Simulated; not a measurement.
# NaTaSe2: further runs on a relaxed guess, part 4 of 4

Aim: for this structure of NaTaSe2, see whether it has a gap, which orbitals make up the states near it and how charge is shared, tighten the relaxation and compute its phonons.

DFT PBE, scalar-relativistic, plane waves, PAW.

## Step 6: Force constants and dispersion

The input, input.yaml:

```yaml
crystal:
  lattice:
    - [3.5513429211, 0.0, 0.0]
    - [-1.7756714606, 3.0755531872, 0.0]
    - [0.0, 0.0, 15.0722242475]
  atoms:
    - { symbol: Na, position: [0.0, 0.0, 0.0] }
    - { symbol: Na, position: [0.0, 0.0, 0.5] }
    - { symbol: Ta, position: [0.0, 0.0, 0.25] }
    - { symbol: Ta, position: [0.0, 0.0, 0.75] }
    - { symbol: Se, position: [0.3333333333, 0.6666666667, 0.140606432] }
    - { symbol: Se, position: [0.6666666667, 0.3333333333, 0.640606432] }
    - { symbol: Se, position: [0.3333333333, 0.6666666667, 0.359393568] }
    - { symbol: Se, position: [0.6666666667, 0.3333333333, 0.859393568] }
basis:
  ecutwfc: 420
kpoints:
  mp_grid: { grid: [12, 12, 4] }
hamiltonian:
  xc: pbe
scf:
  occupations: { method: fixed }
output:
  eigenvalues: true
phonons:
  method: dfpt
  dielectric: true
  rigid_motions: translations
  eigenvectors: true
  qmesh: [2, 2, 1]
  temperatures: { t_max: 1000, t_step: 100 }
  qpath:
    path:
      - [[0.0, 0.0, 0.0], [0.5, 0.0, 0.0], [0.33333333, 0.33333333, 0.0], [0.0, 0.0, 0.0], [0.0, 0.0, 0.5], [0.5, 0.0, 0.5], [0.33333333, 0.33333333, 0.5], [0.0, 0.0, 0.5]]
      - [[0.5, 0.0, 0.5], [0.5, 0.0, 0.0]]
      - [[0.33333333, 0.33333333, 0.5], [0.33333333, 0.33333333, 0.0]]
    npoints: 8
```

Command:

```bash
$ dft run input.yaml --threads 4 --pin off --max-ram 8192MiB --backend cpu --events-out ev --progress --plain --runs-dir out
```

The program printed:

```text
Warning: phonons: the dynamical matrix that this run interpolates holds no multipole term above the dipole-dipole one, and a site of this crystal is no centre of inversion, so its interpolated transverse optical and acoustic branches and sound speeds can stay off near Gamma, and the density of states and the thermodynamics with them. What a run solves at a wave vector of phonons.qpoints, Gamma apart, where the deck admits one, is free of this, and under fd what a larger phonons.supercell samples
Warning: RAYON_NUM_THREADS=4 ignored (pool sized by the plan → 4); use --threads N
Engine: dft, x86_64-unknown-linux-gnu
Pseudopotentials: kind: paw
Pseudopotential: Na, paw, valence charge 9, recommended cutoff 420 eV (normal), Na.paw
Pseudopotential: Ta, paw, valence charge 13, recommended cutoff 420 eV (normal), Ta.paw
Pseudopotential: Se, paw, valence charge 16, recommended cutoff 420 eV (normal), Se.paw
Functional definition: PBE
  parameter kappa = 0.804
  parameter beta = 0.06672455060314922
  exchange = pbe_x(kappa = kappa, mu = beta*pi^2/3)
  correlation = pbe_c(beta = beta)
Crystal: 8 atoms, lattice volume = 164.624 Å³
Basis set: ecut = 420 eV, 3165 PW (Γ), exchange–correlation on 48×48×216 points (8 copies of the dense FFT grid, shifted against one another)
Bands: 65, of which v1, the nominal top of the filled ones, is band 54 counted from 1 (53 counted from 0)
Symmetry: 24 space group operations
k-points: 164 of 576 (irreducible under 2 space group operations, time reversal used)
Non-local potential: Na, projectors of the file, l = 0: 3, l = 1: 2, l = 2: 1
Non-local potential: Ta, projectors of the file, l = 0: 3, l = 1: 2, l = 2: 2, l = 3: 1
Non-local potential: Se, projectors of the file, l = 0: 2, l = 1: 2, l = 2: 3, l = 3: 1
PAW form: soft (Blöchl's): semilocal exchange-correlation on the pseudo side does not see the compensation charge
PAW one-centre angular grid: Na, 110 points (default); XC on 64 Gauss nodes
PAW one-centre angular grid: Ta, 590 points (default); XC on 64 Gauss nodes
PAW one-centre angular grid: Se, 590 points (default); XC on 64 Gauss nodes
Initial density: superposition of atomic densities (neutral atoms: chi_scale 0, normalization atom), corrected by the library's trained network
Initial wavefunctions: pseudopotential atomic-orbital guess
Functional: x = pbe(κ = 0.804, μ = 0.2195149727645171), c = pbe(β = 0.06672455060314922)
SCF iter   1: F=—  HF=-44721.129114 eV  |F-HF|=—  |Δ(HF+E_count)|=         —  Δρ=3.23e-3  dr2=7.35e-3  ethr=1.77e-3  ⟨swp⟩=5.0  Hψ=35971  notcnv=0  defer=1382
preconditioner: auto → Resta (q_TF=auto, 2.543 Å⁻¹)  ε∞=5.0  [insulator: Δε(μ)=0.467 eV  Ē_g=8.676 eV  n_scr=54 (ndim 8)  ℏωp=17.4 eV  f_vac=0.063  ε∞_Penn≈5.0]
SCF iter   2: F=—  HF=-44721.134361 eV  |F-HF|=—  |Δ(HF+E_count)|=   5.25e-3  Δρ=1.76e-3  dr2=1.84e-3  ethr=6.81e-6  ⟨swp⟩=2.0  Hψ=19489  notcnv=0  defer=1472
SCF iter   3: F=—  HF=-44721.137185 eV  |F-HF|=—  |Δ(HF+E_count)|=   2.82e-3  Δρ=4.94e-4  dr2=3.57e-4  ethr=1.70e-6  ⟨swp⟩=2.0  Hψ=12882  notcnv=0  defer=1469
SCF iter   4: F=—  HF=-44721.137327 eV  |F-HF|=—  |Δ(HF+E_count)|=   1.42e-4  Δρ=7.36e-5  dr2=7.95e-6  ethr=3.31e-7  ⟨swp⟩=2.0  Hψ=13170  notcnv=0  defer=1216
SCF iter   5: F=—  HF=-44721.137332 eV  |F-HF|=—  |Δ(HF+E_count)|=   4.78e-6  Δρ=2.36e-5  dr2=8.60e-7  ethr=7.36e-9  ⟨swp⟩=2.0  Hψ=18207  notcnv=0  defer=641
SCF iter   6: F=—  HF=-44721.137332 eV  |F-HF|=—  |Δ(HF+E_count)|=   2.23e-7  Δρ=8.78e-6  dr2=1.16e-7  ethr=7.97e-10  ⟨swp⟩=2.0  Hψ=18334  notcnv=0  defer=641
SCF iter   7: F=—  HF=-44721.137332 eV  |F-HF|=—  |Δ(HF+E_count)|=   1.05e-7  Δρ=2.51e-6  dr2=8.90e-9  ethr=1.07e-10  ⟨swp⟩=2.3  Hψ=18439  notcnv=0  defer=641
SCF iter   8: F=—  HF=-44721.137332 eV  |F-HF|=—  |Δ(HF+E_count)|=   6.72e-9  Δρ=6.59e-7  dr2=7.91e-10  ethr=8.24e-12  ⟨swp⟩=2.0  Hψ=18547  notcnv=0  defer=641
SCF iter   9: F=-44721.137332 eV  HF=-44721.137332 eV  |F-HF|=3.64e-11  |Δ(HF+E_count)|=  6.55e-10  Δρ=2.05e-7  dr2=8.83e-11  ethr=1.00e-12  ⟨swp⟩=11.8  Hψ=63067  notcnv=0
SCF 1 converged in 9 iterations: F = -44721.137332 eV  dr2 = 8.83e-11
DFPT response loops at Γ: preconditioner auto → Resta (q_TF=auto, 2.543 Å⁻¹)  ε∞=11.2 (no band partly filled); β = 1.00, the filter's whole step (`scf.mixing.beta` (0.50) is not read by the response loops at its default; to damp them type it under 1.00, their step now; it binds the ground state too); Broyden in place of MSR1
── the response to a field inside a basis, on 12×12×4 k-points: an SCF that follows is theirs, and a resumed run solves both again ──
Bands: 55, of which v1, the nominal top of the filled ones, is band 54 counted from 1 (53 counted from 0)
k-points: 84 of 576 (irreducible under 8 space group operations)
Initial density: handed on by an earlier stage of this run
Initial wavefunctions: pseudopotential atomic-orbital guess (no wavefunctions were taken with the density)
Eigensolver: Dense (84 Hₖ)
SCF iter   1: F=—  HF=-44720.837273 eV  |F-HF|=—  |Δ(HF+E_count)|=         —  Δρ=4.05e-4  dr2=1.34e-4  ethr=1.00e-1
preconditioner: auto → Resta (q_TF=auto, 2.543 Å⁻¹)  ε∞=6.9  [insulator: Δε(μ)=0.540 eV  Ē_g=7.150 eV  n_scr=54 (ndim 8)  ℏωp=17.4 eV  f_vac=0.062  ε∞_Penn≈6.9]
SCF iter   2: F=—  HF=-44720.837329 eV  |F-HF|=—  |Δ(HF+E_count)|=   5.59e-5  Δρ=2.31e-4  dr2=4.90e-5  ethr=1.24e-7
SCF iter   3: F=—  HF=-44720.837358 eV  |F-HF|=—  |Δ(HF+E_count)|=   2.93e-5  Δρ=2.79e-5  dr2=1.61e-6  ethr=4.53e-8
SCF iter   4: F=—  HF=-44720.837358 eV  |F-HF|=—  |Δ(HF+E_count)|=   1.90e-7  Δρ=1.43e-5  dr2=3.59e-7  ethr=1.49e-9
SCF iter   5: F=-44720.837359 eV  HF=-44720.837359 eV  |F-HF|=1.34e-8  |Δ(HF+E_count)|=   1.75e-7  Δρ=4.18e-6  dr2=2.45e-8  ethr=3.32e-10
SCF 1 converged in 5 iterations: F = -44720.837359 eV  dr2 = 2.45e-8
DFPT response loops at Γ: preconditioner auto → Resta (q_TF=auto, 2.543 Å⁻¹)  ε∞=10.5 (no band partly filled); β = 1.00, the filter's whole step (`scf.mixing.beta` (0.50) is not read by the response loops at its default; to damp them type it under 1.00, their step now; it binds the ground state too); Broyden in place of MSR1
NSCF: frozen V_eff on 57 k-points
NSCF: frozen V_eff on 328 k-points
DFPT response loops at q = (0, -0.5, 0) (fractional): preconditioner auto → Resta (q_TF=auto, 2.543 Å⁻¹)  ε∞=11.2 (no band partly filled); β = 1.00, the filter's whole step (`scf.mixing.beta` (0.50) is not read by the response loops at its default; to damp them type it under 1.00, their step now; it binds the ground state too); Broyden in place of MSR1
SCF converged after 9 iterations
Free energy (F): -44721.137332 eV
Harris-Foulkes:  -44721.137332 eV  (|F-HF|=3.64e-11)
Internal energy: -44721.137332 eV  (E = F + TS)
E sigma→0 (E₀):  -44721.137332 eV
Fermi energy:    11.346029 eV
--- Per-component energies (eV) ---
  E_band       = -2130.112404
  E_kinetic    = 1453.787900
  E_local      = -13709.399390  (includes V_loc(G=0)·N_el)
  E_nonlocal   = -2125.360053
  E_hartree    = 6293.120253
  E_xc         = -935.849393
  E_vxc        = -906.809462  (∫ρ·V_xc dr)
  E_paw        = -24964.143685  (= ΣΔE_a)
  E_vpaw       = 571.429793  (= ΣTr[D̂ρ^β])
  E_aug_tail   = -0.002112  (compensation charges beyond the density's cutoff)
  E_ewald      = -10733.290852
  E_smearing   = -0.000000  (= −TS)
  E_closure    = 0.000000  (closes the sum)
  Σ components = -44721.137332   (vs F -44721.137332, Δ=0.00e0)
--- Band table (eV; the first three rows and the last of 164) ---
  k-point 0: bands = ["-57.3176", "-57.3176", "-41.7762", "-41.7762", "-36.9152", "-36.9152", "-36.9152", "-36.9152", "-36.9143", "-36.9143", "-36.9143", "-36.9143", "-36.9083", "-36.9083", "-36.9083", "-36.9083", "-36.9079", "-36.9079", "-36.9079", "-36.9079", "-36.9073", "-36.9072", "-36.9049", "-36.9049", "-23.8379", "-23.8379", "-23.7505", "-23.7505", "-23.7505", "-23.7505", "-13.6935", "-13.6935", "-13.6935", "-13.6935", "-13.6799", "-13.6796", "-3.7443", "-3.6686", "-2.7329", "-2.6124", "4.3234", "4.8917", "7.1129", "8.3638", "8.3638", "8.3782", "8.3782", "8.6085", "9.2280", "9.2280", "9.2500", "9.2500", "10.3601", "11.3460", "13.1619", "13.3224", "13.3224", "13.3632", "13.3632", "13.3887", "13.3887", "13.4281", "13.4281", "14.4022", "14.9135"]
  k-point 1: bands = ["-57.3176", "-57.3176", "-41.7762", "-41.7762", "-36.9152", "-36.9152", "-36.9152", "-36.9152", "-36.9143", "-36.9143", "-36.9143", "-36.9143", "-36.9083", "-36.9083", "-36.9083", "-36.9083", "-36.9079", "-36.9079", "-36.9079", "-36.9079", "-36.9072", "-36.9072", "-36.9049", "-36.9049", "-23.8379", "-23.8379", "-23.7505", "-23.7505", "-23.7505", "-23.7505", "-13.6935", "-13.6935", "-13.6935", "-13.6935", "-13.6798", "-13.6796", "-3.7341", "-3.6807", "-2.7143", "-2.6292", "4.3898", "4.7843", "7.3117", "8.3273", "8.3659", "8.3659", "8.3760", "8.3760", "9.2312", "9.2312", "9.2468", "9.2468", "10.5966", "11.2590", "13.2575", "13.3261", "13.3261", "13.3521", "13.3521", "13.3997", "13.3997", "13.4246", "13.4246", "14.0245", "15.2414"]
  k-point 2: bands = ["-57.3176", "-57.3176", "-41.7762", "-41.7762", "-36.9152", "-36.9152", "-36.9152", "-36.9152", "-36.9143", "-36.9143", "-36.9143", "-36.9143", "-36.9083", "-36.9083", "-36.9083", "-36.9083", "-36.9079", "-36.9079", "-36.9079", "-36.9079", "-36.9072", "-36.9072", "-36.9049", "-36.9049", "-23.8379", "-23.8379", "-23.7505", "-23.7505", "-23.7505", "-23.7505", "-13.6935", "-13.6935", "-13.6935", "-13.6935", "-13.6797", "-13.6797", "-3.7084", "-3.7084", "-2.6709", "-2.6709", "4.5682", "4.5682", "7.7882", "7.7882", "8.3709", "8.3709", "8.3709", "8.3709", "9.2391", "9.2391", "9.2391", "9.2391", "10.9914", "10.9914", "13.3367", "13.3367", "13.3367", "13.3367", "13.4145", "13.4145", "13.4145", "13.4145", "13.5548", "13.5548", "15.6194"]
  k-point 163: bands = ["-57.3124", "-57.3124", "-41.7736", "-41.7736", "-36.9150", "-36.9150", "-36.9150", "-36.9150", "-36.9143", "-36.9143", "-36.9140", "-36.9140", "-36.9081", "-36.9081", "-36.9079", "-36.9079", "-36.9076", "-36.9076", "-36.9073", "-36.9073", "-36.9064", "-36.9064", "-36.9041", "-36.9041", "-23.8756", "-23.8756", "-23.8142", "-23.8142", "-23.8056", "-23.8056", "-13.7344", "-13.7344", "-13.7148", "-13.7148", "-13.6679", "-13.6679", "-2.3917", "-2.3917", "-2.0472", "-2.0472", "5.4260", "5.4260", "6.0529", "6.0529", "6.2912", "6.2912", "7.2367", "7.2367", "7.4098", "7.4098", "8.3112", "8.3112", "10.6643", "10.6643", "12.6795", "12.6795", "13.4801", "13.4801", "13.7110", "13.7110", "14.6467", "14.6467", "15.7985", "15.7985", "16.2333"]
--- Phonons (Γ-DFPT): 6 representative perturbations + reference, on 164 of 576 k-points (Σ response iterations 23) ---
  k mesh reduced under 2 symmetry operations, with k and −k counted as one. Each operation leaves every solved perturbation unchanged. A smaller set is not considered because the run solves the response to a homogeneous field
  ASR residual: 3.001e-4 → 0.000e0 eV/Å²; symmetrization residual: 4.862e-6 eV/Å²
  ASR residual per site (eV/Å²): 3.00e-4 3.00e-4 8.47e-5 8.47e-5 4.16e-5 4.16e-5 4.16e-5 4.16e-5
  Γ frequencies (cm⁻¹): 0.00 0.00 0.00 32.40 32.40 58.61 111.68 111.68 124.61 124.61 158.51 158.51 166.33 166.33 185.01 192.94 216.59 216.59 217.54 217.54 220.93 253.62 259.39 259.67
  ε∞ (high-frequency dielectric tensor):
       14.618085     0.000000    -0.000000
       -0.000000    14.618085    -0.000000
       -0.000000    -0.000000     7.084151
  ε⁰ (static dielectric tensor: ions relaxed, cell fixed):
       16.088576     0.000000    -0.000000
        0.000000    16.088576    -0.000000
       -0.000000    -0.000000     9.920218
  ε⁰ − ε∞ (ionic part):
        1.470490     0.000000    -0.000000
        0.000000     1.470490    -0.000000
       -0.000000    -0.000000     2.836067
  softest optical mode at Γ: 32.40 cm⁻¹; the repairs (sum rule, projections) moved no ω² at Γ by more than (2.22 cm⁻¹)²
  Born effective charges Z* (e; rows j = field, columns β = displacement):
    site 0:
         0.91562   -0.00000   -0.00000
        -0.00000    0.91562   -0.00000
         0.00000   -0.00000    1.97704
    site 1:
         0.91562   -0.00000   -0.00000
        -0.00000    0.91562    0.00000
         0.00000   -0.00000    1.97704
    site 2:
        -0.43385    0.00000   -0.00000
         0.00000   -0.43385    0.00000
         0.00000   -0.00000   -0.38476
    site 3:
        -0.43385    0.00000   -0.00000
         0.00000   -0.43385    0.00000
         0.00000   -0.00000   -0.38476
    site 4:
        -0.24089   -0.00000    0.00000
        -0.00000   -0.24089    0.00000
        -0.00000    0.00000   -0.79614
    site 5:
        -0.24089   -0.00000    0.00000
        -0.00000   -0.24089   -0.00000
        -0.00000   -0.00000   -0.79614
    site 6:
        -0.24089   -0.00000   -0.00000
         0.00000   -0.24089   -0.00000
         0.00000   -0.00000   -0.79614
    site 7:
        -0.24089   -0.00000   -0.00000
         0.00000   -0.24089    0.00000
         0.00000    0.00000   -0.79614
  Z* charge neutrality: 3.011e-2 e pre-enforcement
  solved inside a basis spanned on kpoints, on 12×12×4 k-points, its susceptibility summed on 16×16×4: ε∞ is read to err by 8.3e-2, Z* by 2.8e-2 e (field_mesh: kpoints solves on kpoints); Z* is corrected for what the basis lacks
  optical modes at Γ without the LO–TO term, one row a degenerate level:
      ω (cm⁻¹)  modes    IR ((D/Å)²/amu)
         32.40      2             0.0000
         58.61      1             0.0000
        111.68      2             0.0000
        124.61      2             3.4899
        158.51      2             0.0000
        166.33      2             0.0000
        185.01      1             0.0000
        192.94      1             7.5614
        216.59      2             0.0000
        217.54      2             0.1070
        220.93      1             0.0000
        253.62      1             0.0000
        259.39      1             1.0620
        259.67      1             0.0000
  optical modes at Γ + LO–TO along q̂ = [1.0000, 0.0000, 0.0000]:
      ω (cm⁻¹)  modes    IR ((D/Å)²/amu)
         32.40      2             0.0000
         58.61      1             0.0000
        111.68      2             0.0000
        124.61      1             1.7450
        130.66      1             1.7394
        158.51      2             0.0000
        166.33      2             0.0000
        185.01      1             0.0000
        192.94      1             7.5614
        216.59      2             0.0000
        217.54      1             0.0535
        217.66      1             0.0591
        220.93      1             0.0000
        253.62      1             0.0000
        259.39      1             1.0620
        259.67      1             0.0000
  optical modes at Γ + LO–TO along q̂ = [0.0000, 1.0000, 0.0000]:
      ω (cm⁻¹)  modes    IR ((D/Å)²/amu)
         32.40      2             0.0000
         58.61      1             0.0000
        111.68      2             0.0000
        124.61      1             1.7450
        130.66      1             1.7394
        158.51      2             0.0000
        166.33      2             0.0000
        185.01      1             0.0000
        192.94      1             7.5614
        216.59      2             0.0000
        217.54      1             0.0535
        217.66      1             0.0591
        220.93      1             0.0000
        253.62      1             0.0000
        259.39      1             1.0620
        259.67      1             0.0000
  optical modes at Γ + LO–TO along q̂ = [0.0000, 0.0000, 1.0000]:
      ω (cm⁻¹)  modes    IR ((D/Å)²/amu)
         32.40      2             0.0000
         58.61      1             0.0000
        111.68      2             0.0000
        124.61      2             3.4899
        158.51      2             0.0000
        166.33      2             0.0000
        185.01      1             0.0000
        216.59      2             0.0000
        217.54      2             0.1070
        220.93      1             0.0000
        222.89      1             5.7305
        253.62      1             0.0000
        259.67      1             0.0000
        265.71      1             2.8928
--- Phonons (arbitrary-q DFPT): 2 irreducible q on the 2×2×1 mesh ---
  q = [0.0000, 0.0000, 0.0000] (star 1, of the zone-centre solve; hermiticity 4.23e-7, symmetrization 1.32e-7): -0.00 0.00 0.00 32.40 32.40 58.61 111.68 111.68 124.61 124.61 158.51 158.51 166.33 166.33 185.01 192.94 216.59 216.59 217.54 217.54 220.93 253.62 259.39 259.67
  q = [0.0000, -0.5000, 0.0000] (star 3, 9 solved perturbations in 1371 linear systems a pass and spin channel, the states on 164 of 576 k-point pairs; hermiticity 4.05e-5, symmetrization 1.68e-5): 79.53 87.07 99.54 106.87 109.31 109.36 128.39 141.27 149.52 157.29 171.92 180.58 180.95 181.75 190.99 198.30 207.62 210.17 212.64 213.34 219.98 225.10 227.05 231.10
  sum rule: each row above includes the acoustic sum rule's correction from the zone centre's row sums; it moved no ω² by more than (1.88 cm⁻¹)²
  mesh force constants: q→R imaginary residual 1.42e-17; ASR residual 3.001e-4 → 0.000e0 eV/Å²; symmetrization residual 1.066e-14 eV/Å²
  interpolated dispersion: 76 rows × 24 modes
  density of states and harmonic sums: on the 20×20×4 q-mesh, interpolated from the force constants of a 2×2×1 supercell (with the dipole–dipole term)
  largest difference from the sums on the solved wave vectors: F 1.62e-1 eV, S 2.26e-4 and C_V 6.55e-5 eV/K
  zero-point energy: 0.242770 eV/cell   skipped modes (ω ≤ 0): 3   left out of the sums: 7.81e-5 of the cell's modes: C_V's classical limit lies that fraction below 3 k_B per atom; for a crystal, a wire or a layer, F and S can be off by more, and a phonons.interpolated_qmesh denser along its periods is the remedy for the sampling
```

Wall time 18 min (4 threads of Intel Xeon Platinum 8259CL at 2.50GHz (Skylake/Cascade Lake), shared host); peak memory 5.7 GiB.

From phbands.tsv, interpolated from the 2×2×1 mesh, the frequencies at the labelled points (cm⁻¹; i: imaginary):

```
point                                                                                      frequencies
    M    80 87 100 107 109 109 128 141 150 157 172 181 181 182 191 198 208 210 213 213 220 225 227 231
    K  103 108 108 110 110 114 149 155 155 170 170 172 178 178 186 193 193 209 213 213 218 227 230 230
    A        22 22 22 22 40 40 118 118 118 118 163 163 163 163 198 198 217 217 217 217 243 243 264 264
    L    83 83 104 104 108 108 135 135 155 155 177 177 178 178 200 200 206 206 212 212 225 225 229 229
    H  108 108 108 108 110 110 156 156 159 159 166 166 186 186 187 187 198 198 214 214 224 224 229 229
```

Phonon density of states in bins of 10 cm⁻¹:

bin centre (cm⁻¹), share of modes (%) and a bar:
```
        5        0.0 
       15        0.1 
       25        0.3 #
       35        0.7 ##
       45        1.0 ###
       55        1.6 #####
       65        2.1 #######
       75        2.9 #########
       85        4.1 #############
       95        4.7 ###############
      105        7.4 ########################
      115        0.9 ###
      125        2.3 ########
      135        3.5 ############
      145        4.4 ###############
      155        5.8 ###################
      165        5.6 ##################
      175        8.5 ############################
      185        6.1 ####################
      195        5.1 #################
      205        7.5 #########################
      215        9.1 ##############################
      225        6.9 #######################
      235        7.7 #########################
      245        1.1 ####
      255        0.7 ##
      265        0.0
```

Harmonic thermodynamics from phthermo.tsv, per atom:

| T (K) | F_vib (meV) | S (k_B) | C_V (k_B) |
| --- | --- | --- | --- |
| 0 | 30.3 | 0.00 | 0.00 |
| 100 | 26.3 | 1.31 | 1.92 |
| 200 | 7.6 | 2.93 | 2.65 |
| 300 | -22.7 | 4.04 | 2.84 |
| 400 | -61.2 | 4.87 | 2.91 |
| 500 | -106.1 | 5.52 | 2.94 |
| 600 | -156.1 | 6.06 | 2.96 |
| 700 | -210.4 | 6.52 | 2.97 |
| 800 | -268.3 | 6.92 | 2.98 |
| 900 | -329.4 | 7.27 | 2.98 |
| 1000 | -393.4 | 7.58 | 2.98 |

## Step 7: What came out

The summary covers parts 1 to 4.

| quantity | value |
| --- | --- |
| gap | 0.45 eV, indirect on the path |
| Bader charges | Na +0.82, Ta +1.35, Se -1.09 e |
| highest frequency on the q mesh (Γ without the LO field) | 260 cm⁻¹ |
| zero-point energy | 30.3 meV/atom |
| S and C_V at 300 K | 4.04 and 2.84 k_B/atom |

In words: It has a gap of 0.45 eV, with the valence top at Γ and the conduction bottom between K and Γ on the path. Of the projected weight, the top eV of the valence band is Ta 5d (83 %), and the lowest eV of the conduction band Ta 5d (59 %) and Na 3s (21 %). The charge transfer is moderate (1.4 e by Bader), and the ELF peak of 0.82 on the Se–Ta line shows directed, polar covalent bonding. No mode on the 2×2×1 mesh is imaginary. The q mesh is coarse, so values between its points are rough. At 300 K the heat capacity has reached 95 % of the Dulong–Petit value, so most modes are already excited. These runs have no spin-orbit coupling; with Ta it would split and shift bands.
